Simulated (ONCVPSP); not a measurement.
**Gallium: generating and testing an ONCV potential**

Do these settings give a usable potential? It is generated, then checked for transferability, scattering, ghosts and hardness.

Method: ONCVPSP 4.0.1.1 (patched build), LDA (Perdew-Wang 92), scalar-relativistic.

## 1. The atom and the settings

Typed settings, in words:

| Quantity | Value |
| --- | --- |
| element | gallium (Ga, Z = 31) |
| type | optimised norm-conserving Vanderbilt (ONCV) |
| frozen core | [Ar] |
| valence charge | 13 |
| reference configuration | 3d10 4s2 4p1 |
| partial waves | 4s: rc 1.45 bohr, ncon 3, nbas 6, qcut 5.1 1/bohr, 2 projectors, debl 3.4 Ha; 4p: rc 2.65 bohr, ncon 4, nbas 9, qcut 3.5 1/bohr, 1 projector; 3d: rc 1.25 bohr, ncon 4, nbas 9, qcut 10.7 1/bohr, 2 projectors, debl 2.2 Ha |
| local potential | polynomial inside 0.80 bohr (lpopt 5, dvloc0 0 Ha) |
| core correction | polynomial model core, fcfact 0.2 |

The nodes and maxima of the atom's own shells, from an earlier all-electron run, set the scale for the radii.

All-electron outer shells of the reference configuration (LDA (PZ), scalar-relativistic, ld1.x):

```csv
shell,level (eV),outermost node (bohr),outermost maximum (bohr)
3s,-147.43,0.27,0.56
3p,-98.65,0.24,0.56
3d,-19.40,–,0.53
4s,-9.17,0.81,1.87
4p,-2.74,0.87,2.53
```

## 2. The generation run

File Ga.dat:

```
# ATOM AND REFERENCE CONFIGURATION
# atsym  z   nc   nv     iexc    psfile
  Ga 31.00    5    3  -001012      upf
#
#   n    l    f
    1    0    2.00
    2    0    2.00
    2    1    6.00
    3    0    2.00
    3    1    6.00
    3    2   10.00
    4    0    2.00
    4    1    1.00
#
# PSEUDOPOTENTIAL AND OPTIMIZATION
# lmax
    2
#
#   l,   rc,      ep,       ncon, nbas, qcut
    0    1.45    0.00    3    6    5.10
    1    2.65    0.00    4    9    3.50
    2    1.25    0.00    4    9   10.70
#
# LOCAL POTENTIAL
# lloc, lpopt,  rc(5),   dvloc0
    4    5    0.80    0.00
#
# VANDERBILT-KLEINMAN-BYLANDER PROJECTORs
# l, nproj, debl
    0    2    3.40
    1    1    2.00
    2    2    2.20
#
# MODEL CORE CHARGE
# icmod, fcfact, rcfact
    1    0.20    0.00
#
# LOG DERIVATIVE ANALYSIS
# epsh1, epsh2, depsh
   -2.00    5.00    0.02
#
# OUTPUT GRID
# rlmax, drl
    6.00    0.01
#
# TEST CONFIGURATIONS
# ncnf
    4
# nvcnf
#   n    l    f
    3
    3    2   10.00
    4    0    2.00
    4    1    0.00
#
    3
    3    2   10.00
    4    0    1.00
    4    1    0.00
#
    3
    3    2   10.00
    4    0    0.00
    4    1    0.00
#
    3
    3    2   10.00
    4    0    1.00
    4    1    1.00
#
```

On the command line:

```sh
$ oncvpsp.x < Ga.dat > Ga.out
```

What the program wrote to Ga.out (without the consistency checks and plot data):

```text
ONCVPSP  (Optimized Norm-Conservinng Vanderbilt PSeudopotential)
scalar-relativistic version 4.0.1.1, modified

#   n    l    f        energy (Ha)
    1    0    2.00    -3.7523553E+02
    2    0    2.00    -4.6306341E+01
    2    1    6.00    -4.0358404E+01
    3    0    2.00    -5.4181433E+00
    3    1    6.00    -3.6256613E+00
    3    2   10.00    -7.1319787E-01
    4    0    2.00    -3.3700069E-01
    4    1    1.00    -1.0043957E-01

Reference configufation results
  iterations    30
  all-electron total energy (Ha)   -1.94112195D+03

Begin loop to  construct optimized pseudo wave functions
and semi-local pseudopoentials for all angular momenta

   Wellstate for l =  0  n =  6
     eigenvalue =   3.0630
     asymptotic potential =   3.5630
     half-point radius =  3.1944

Calculating optimized projector #   1

 for l=   0

    Fraction of norm inside rc  0.142972
    Optimizing pswf for qcut=   5.11 a_B^-1,  ecut=  13.04 Ha
    Residual kinetic energy error=  2.05D-04 Ha

    Energy error per electron        Cutoff
         Ha          eV             Ha
         0.01000     0.27211        4.99
         0.00100     0.02721        7.56
         0.00010     0.00272       56.86
         0.00001     0.00027      100.56

Calculating optimized projector #   2

 for l=   0

    Fraction of norm inside rc  0.094435
    Optimizing pswf for qcut=   5.11 a_B^-1,  ecut=  13.04 Ha
    Residual kinetic energy error=  4.51D-03 Ha

    Energy error per electron        Cutoff
         Ha          eV             Ha
         0.01000     0.27211       11.20
         0.00100     0.02721       19.70
         0.00010     0.00272       79.51
         0.00001     0.00027      103.69

Calculating optimized projector #   1

 for l=   1

    Fraction of norm inside rc  0.367023
    Optimizing pswf for qcut=   3.50 a_B^-1,  ecut=   6.13 Ha
    Residual kinetic energy error=  1.82D-05 Ha

    Energy error per electron        Cutoff
         Ha          eV             Ha
         0.01000     0.27211        1.37
         0.00100     0.02721        2.22
         0.00010     0.00272        3.14
         0.00001     0.00027        9.54

   Wellstate for l =  2  n =  5
     eigenvalue =   1.4868
     asymptotic potential =   1.9868
     half-point radius =  4.0204

Calculating optimized projector #   1

 for l=   2

    Fraction of norm inside rc  0.855841
    Optimizing pswf for qcut=  10.69 a_B^-1,  ecut=  57.11 Ha
    Residual kinetic energy error=  4.84D-04 Ha

    Energy error per electron        Cutoff
         Ha          eV             Ha
         0.01000     0.27211       47.07
         0.00100     0.02721       54.41
         0.00010     0.00272      145.38
         0.00001     0.00027      213.03

Calculating optimized projector #   2

 for l=   2

    Fraction of norm inside rc  0.049109
    Optimizing pswf for qcut=  10.69 a_B^-1,  ecut=  57.11 Ha
    Residual kinetic energy error=  3.35D-04 Ha

    Energy error per electron        Cutoff
         Ha          eV             Ha
         0.01000     0.27211       43.57
         0.00100     0.02721       52.99
         0.00010     0.00272       78.70
         0.00001     0.00027      221.72

Construct Vanderbilt / Kleinmman-Bylander projectors

B matrix Hermiticity error, ll=   0
   1   2   -1.8344E-04

  Orthonormal projector coefficients  1.2293E+01  5.7997E+00

B matrix Hermiticity error, ll=   2
   1   2   -2.3949E-04

  Orthonormal projector coefficients -8.4674E+00 -4.1541E+00

Model core correction analysis
  based on d2Exc/dn_idn_j

d2excae - all-electron derivatives

   -2.973067D-02   -6.199524D-03   -2.583133D-03
   -6.198918D-03   -2.281217D-02   -1.286988D-02
   -2.583029D-03   -1.287200D-02   -7.859057D-03

d2excps - pseudofunction derivatives with no core correction

   -4.739508D-02   -7.022563D-03   -2.926244D-03
   -7.021950D-03   -2.380975D-02   -1.314992D-02
   -2.926175D-03   -1.315217D-02   -7.871565D-03

rms 2nd derivative error    5.913954E-03

Polynomial model core charge

d2excps - pseudofunction derivatives with core correction

   -3.970719D-02   -6.212161D-03   -2.625324D-03
   -6.211566D-03   -2.300320D-02   -1.283036D-02
   -2.625233D-03   -1.283249D-02   -7.740422D-03

rms 2nd derivative error    3.326467E-03

Pseudoatom total energy  -73.536868

Diagnostic tests using Vanderbilt-Kleinman-Bylander pseudopotentials
  1 or more projectors used as specified by nproj input data

   l    rcore       rmatch      e in        delta e   norm test  slope test

   0   1.4519697   1.4960546  -0.3370007  -0.0000537   0.9999186   1.0002766
run_diag: lschvkbbe ERROR   2   1   0  60  3.06299932E+00  2.70669939E+00
   0   1.4519697   1.4960546   3.0629993  -0.3562999   0.1615516   0.2198789

   1   2.6567678   2.7374330  -0.1004396  -0.0000002   1.0000003   1.0000086

   2   1.2502821   1.2882434  -0.7131979  -0.0000087   1.0001744   1.0001912
   2   1.2502821   1.2882434   1.4868021   0.0000359   1.0003091   1.0003091

 Testing for bound ghosts
   n   l    E NL Schr. Eq   E Basis Diag.   E Cutoff

       0                       -4.326156     87.89  WARNING - GHOST(-)
   1   0       -0.337054       -0.299211     87.89

       1                       -0.619230     42.67  WARNING - GHOST(-)
   2   1       -0.100440       -0.095790     42.67

   3   2       -0.713207       -0.712173    283.87

 Testing for highly-localized positive-energy ghosts
       l    <radius>/rc     E Basis Diag.   E Cutoff

Test configuration 0

   n   l     f        eae           eps        diff
   1   0  2.0000 -375.23552841
   2   0  2.0000  -46.30634082
   2   1  6.0000  -40.35840439
   3   0  2.0000   -5.41814329
   3   1  6.0000   -3.62566127
   3   2 10.0000   -0.71319787   -0.71320652   -8.65D-06
   4   0  2.0000   -0.33700069   -0.33705442   -5.37D-05
   4   1  1.0000   -0.10043957   -0.10043972   -1.52D-07

    Total energies and differences
      AE_ref= -1.94112195D+03  AE_tst= -1.94112195D+03  dif=  0.00D+00
      PS_ref= -7.35368680D+01  PS_tst= -7.35368680D+01  dif= -7.11D-14
      PSP excitation error=  7.11D-14

Test configuration 1

   n   l     f        eae           eps        diff
   1   0  2.0000 -375.54539847
   2   0  2.0000  -46.61323029
   2   1  6.0000  -40.66569455
   3   0  2.0000   -5.72570955
   3   1  6.0000   -3.93332765
   3   2 10.0000   -1.02004809   -1.02006116   -1.31D-05
   4   0  2.0000   -0.61200832   -0.61239049   -3.82D-04

    Total energies and differences
      AE_ref= -1.94112195D+03  AE_tst= -1.94090577D+03  dif=  2.16D-01
      PS_ref= -7.35368680D+01  PS_tst= -7.33205793D+01  dif=  2.16D-01
      PSP excitation error= -1.08D-04

Test configuration 2

psatom: WARNING lschvkbb convergence error n,l,iter=   2   1  38
ea(ii),et,emin,emax -4.664654E-01 -4.816007E-01 -4.816007E-01 -4.816007E-01
run_config: WARNING for fully non-local PS atom, stg. 1
 WARNING no output for configuration 3

Test configuration 3

psatom: WARNING lschvkbb convergence error n,l,iter=   2   1   4
ea(ii),et,emin,emax -1.088995E-01 -1.197894E-01 -1.197894E-01 -1.197894E-01
run_config: WARNING for fully non-local PS atom, stg. 1
 WARNING no output for configuration 4

Test configuration 4

   n   l     f        eae           eps        diff
   1   0  2.0000 -375.61421304
   2   0  2.0000  -46.67899875
   2   1  6.0000  -40.73149765
   3   0  2.0000   -5.79419295
   3   1  6.0000   -4.00167847
   3   2 10.0000   -1.08638585   -1.08620316    1.83D-04
   4   0  1.0000   -0.65223703   -0.65269490   -4.58D-04
   4   1  1.0000   -0.37462741   -0.37498734   -3.60D-04

    Total energies and differences
      AE_ref= -1.94112195D+03  AE_tst= -1.94063195D+03  dif=  4.90D-01
      PS_ref= -7.35368680D+01  PS_tst= -7.30466087D+01  dif=  4.90D-01
      PSP excitation error= -2.67D-04
```

Wall time 4.6 s (1 thread of Neoverse-N1, shared host).

All-electron and pseudo partial waves u(r) = r·R(r), from the program's wave files:

```csv
r (bohr),3d AE,3d PS
0.132,0.2518,0.0417
0.265,0.7332,0.2794
0.398,1.0195,0.6998
0.530,1.0951,1.0894
0.663,1.0496,1.2476
0.795,0.9527,1.1543
0.928,0.8400,0.9401
1.060,0.7301,0.7492
1.193,0.6284,0.6285
1.325,0.5387,0.5386
1.458,0.4599,0.4598
1.590,0.3924,0.3923
1.723,0.3341,0.3340
1.855,0.2846,0.2846
1.988,0.2421,0.2421
2.120,0.2062,0.2062
2.252,0.1756,0.1756
2.385,0.1494,0.1493
2.518,0.1271,0.1270
2.650,0.1082,0.1082
2.782,0.0922,0.0922
2.915,0.0785,0.0785
3.048,0.0668,0.0668
3.180,0.0569,0.0569
3.312,0.0485,0.0485
3.445,0.0413,0.0413
```

Densities times 4π (e/bohr³); a dash where the program caps the true core:

```csv
r (bohr),pseudo valence,true core,model core
0.132,1,–,12.88
0.398,30.95,75.58,11.96
0.663,35.54,29.25,8.695
0.928,10.53,6.598,4.271
1.193,3.167,1.269,1.23
1.458,1.44,0.2374,0.2374
1.723,0.7826,0.04475,0.04475
1.988,0.4729,0.008596,0.008596
2.252,0.3023,0.001694,0.001694
2.518,0.1973,0.0003354,0.0003354
2.782,0.1308,6.841e-05,6.841e-05
3.048,0.08726,1.396e-05,1.396e-05
3.312,0.05886,2.945e-06,2.945e-06
```

## 3. Transferability, from the output's test configurations

2 tests gave no usable energy difference (3d10 4s1 4p0; 3d10 4s0 4p0).

Excitation and ionisation energies from 3d10 4s2 4p1, with the error of the potential.

| valence configuration | charge | ΔE all-electron (eV) | error AE − PS (meV) |
| --- | --- | --- | --- |
| 3d10 4s2 4p0 | +1 | 5.883 | -2.9 |
| 3d10 4s1 4p1 | +1 | 13.333 | -7.3 |

## 4. Logarithmic derivatives

Taken from the files of the generation run. The phase is arctan(r·R′/R) of the radial function R, unwrapped, with energies in Ha. A pole is an energy at which the radial function vanishes at the test radius. The pseudo phase is shifted by a multiple of π to meet the all-electron one at the reference energy. Levels narrower than the energy grid can be missing from the poles. The last column is the largest difference on the grid between −0.5 and +0.5 Ha.

| channel | radius (bohr) | reference (Ha) | poles AE | poles PS | window around the reference with phases within 0.05 rad (Ha) | largest difference near zero (rad) |
| --- | --- | --- | --- | --- | --- | --- |
| s | 1.47 | -0.34 | none | none | the whole range | 0.000 |
| p | 2.69 | -0.10 | 0.65, 4.11 | -0.61, 0.66, 3.94 | above -0.5 | 0.013 |
| d | 1.27 | -0.71 | -0.02 | -0.02 | the whole range | 0.000 |

Phases (rad) along the scan:

```csv
E (Ha),p AE,p PS,d AE,d PS
-1.98,1.320,4.461,0.670,0.670
-1.62,1.280,4.420,0.298,0.297
-1.26,1.213,4.352,-0.361,-0.361
-0.90,1.083,4.215,-0.983,-0.983
-0.54,0.708,0.756,-1.323,-1.323
-0.18,-0.596,-0.595,-1.511,-1.511
0.18,-1.313,-1.311,-1.634,-1.634
0.54,-1.528,-1.524,-1.728,-1.728
0.90,-1.654,-1.650,-1.812,-1.812
1.26,-1.789,-1.783,-1.896,-1.896
1.62,-2.069,-2.062,-1.988,-1.988
1.98,-3.252,-3.296,-2.101,-2.100
2.34,-4.259,-4.287,-2.247,-2.247
2.70,-4.489,-4.506,-2.449,-2.449
3.06,-4.585,-4.599,-2.732,-2.731
3.42,-4.641,-4.654,-3.096,-3.094
3.78,-4.681,-4.696,-3.474,-3.471
4.14,-4.715,-4.732,-3.784,-3.780
4.50,-4.747,-4.771,-4.005,-4.001
4.86,-4.783,-4.819,-4.159,-4.155
```

## 5. Convergence and ghost test

From the same output: the cutoffs (Ha) at which the residual kinetic energy of the hardest occupied pseudo-wave falls to 1 and 0.1 mHa per electron are 54 Ha and 145 Ha.

The program's own ghost test: GHOST(-) flagged for s at -117.7 eV, p at -16.9 eV; no localised positive-energy state flagged.

Cutoff (Ha) at which the first wave of each channel reaches a given error (Ha per electron):

```csv
error,s,p,d
1.0e-02,5.0,1.4,47.1
3.2e-03,6.4,1.8,51.0
1.0e-03,7.6,2.2,54.4
3.2e-04,9.4,2.7,68.2
1.0e-04,56.9,3.1,145.4
3.2e-05,70.3,5.4,195.1
1.0e-05,100.6,9.5,213.0
```

## 6. Results

```
                                                quantity                                          value
  cutoffs for 1 and 0.1 mHa per electron, occupied waves                               54 Ha and 145 Ha
                                            bound ghosts                s at -117.72 eV, p at -16.85 eV
                                          GHOST(+) flags                             none at low energy
                            largest test error (AE − PS)  -7.3 meV, for 3d10 4s1 4p1 (2 tests unsolved)
largest phase difference near zero energy, channels read                                      0.013 rad
 rms error of d²Exc/dn², without and with the model core                              5.91 and 3.33 mHa
```

In words: It has a bound ghost (s, p), a state that the atom doesn't have, and that rules the file out. The worst unpolarised test, 3d10 4s1 4p1, is off by 7.3 meV on 13.3 eV; by total energies transferability rates as good where solved. Atomic tests can pass in spite of a ghost, since they solve only for the levels asked. Of the tests 2 gave no usable energy difference, which is a warning in itself. By its cutoff, 54 Ha for the looser tolerance, it is hard. The tighter tolerance needs 145 Ha, and converged work needs a cutoff nearer that. At the looser tolerance the 3d wave is the slowest; 4s needs 8 Ha. Near zero energy the phases of the channels with partial waves agree within 0.013 rad. The pseudo curves have a pole with no partner nearby in the atom's: p at -0.61 Ha. These are tests on the free atom; a crystal test is still owed.
